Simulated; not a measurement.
# Te2W (2H sheet): the cost of one run

Program: an electronic-structure code. Level of theory: DFT PBE, scalar-relativistic, plane waves, PAW. These are calculated values, not measurements.

## (1) The starting structure

Symmetry: P-6m2, No. 187, hexagonal system. The conventional cell has a = 3.683 Å, b = 3.683 Å, c = 18.000 Å, α = 90.00°, β = 90.00°, γ = 120.00°. Around W (site symmetry -6m2) lie 6 Te at 2.79 Å. Te (site symmetry 3m) is surrounded by 3 W at 2.79 Å.

Structure file:

```cif
data_structure
_symmetry_space_group_name_H-M 'P-6m2'
_symmetry_Int_Tables_number 187
_cell_length_a 3.6828
_cell_length_b 3.6828
_cell_length_c 18.0000
_cell_angle_alpha 90.000
_cell_angle_beta 90.000
_cell_angle_gamma 120.000
_cell_volume 211.43
loop_
_atom_site_label
_atom_site_type_symbol
_atom_site_symmetry_multiplicity
_atom_site_Wyckoff_symbol
_atom_site_fract_x
_atom_site_fract_y
_atom_site_fract_z
_atom_site_occupancy
W1 W 1 b 0.00000 0.00000 0.50000 1
Te1 Te 2 h 0.33333 0.66667 0.60036 1
```

(A quick probe on a coarse mesh, which set the mesh and smearing, is not shown.)

## (3) Full relaxation

Input file input.yaml:

```yaml
crystal:
  lattice:
    - [3.6828, 0.0, 0.0]
    - [-1.8414, 3.189398, 0.0]
    - [0.0, 0.0, 18.0]
  atoms:
    - { symbol: W, position: [0.33333333, 0.66666667, 0.5] }
    - { symbol: Te, position: [0.66666667, 0.33333333, 0.60035577] }
    - { symbol: Te, position: [0.66666667, 0.33333333, 0.39964423] }
  periodic: [true, true, false]
basis:
  ecutwfc: 420
kpoints:
  mp_grid: { grid: [12, 12, 1] }
hamiltonian:
  xc: pbe
scf:
  occupations: { method: gaussian, width: 0.02 }
output:
  forces: true
  stress: true
  eigenvalues: true
  write_density: true
  write_potential: true
  elf: true
  volumetric_format: npy
relax:
  adjacent_minimum: "off"
  f_tol: 0.005
  max_steps: 80
  cell: { stress_2d_tol: 0.02 }
```

Launch:

```bash
dft run input.yaml --threads 4 --pin off --max-ram 11264MiB --backend cpu --events-out ev --progress --plain --runs-dir out
```

**Question.** How long does this run take on 4 threads of Arm Neoverse V1, shared host, and how much memory does it need?

About 55 s, with a peak of 0.71 GiB.
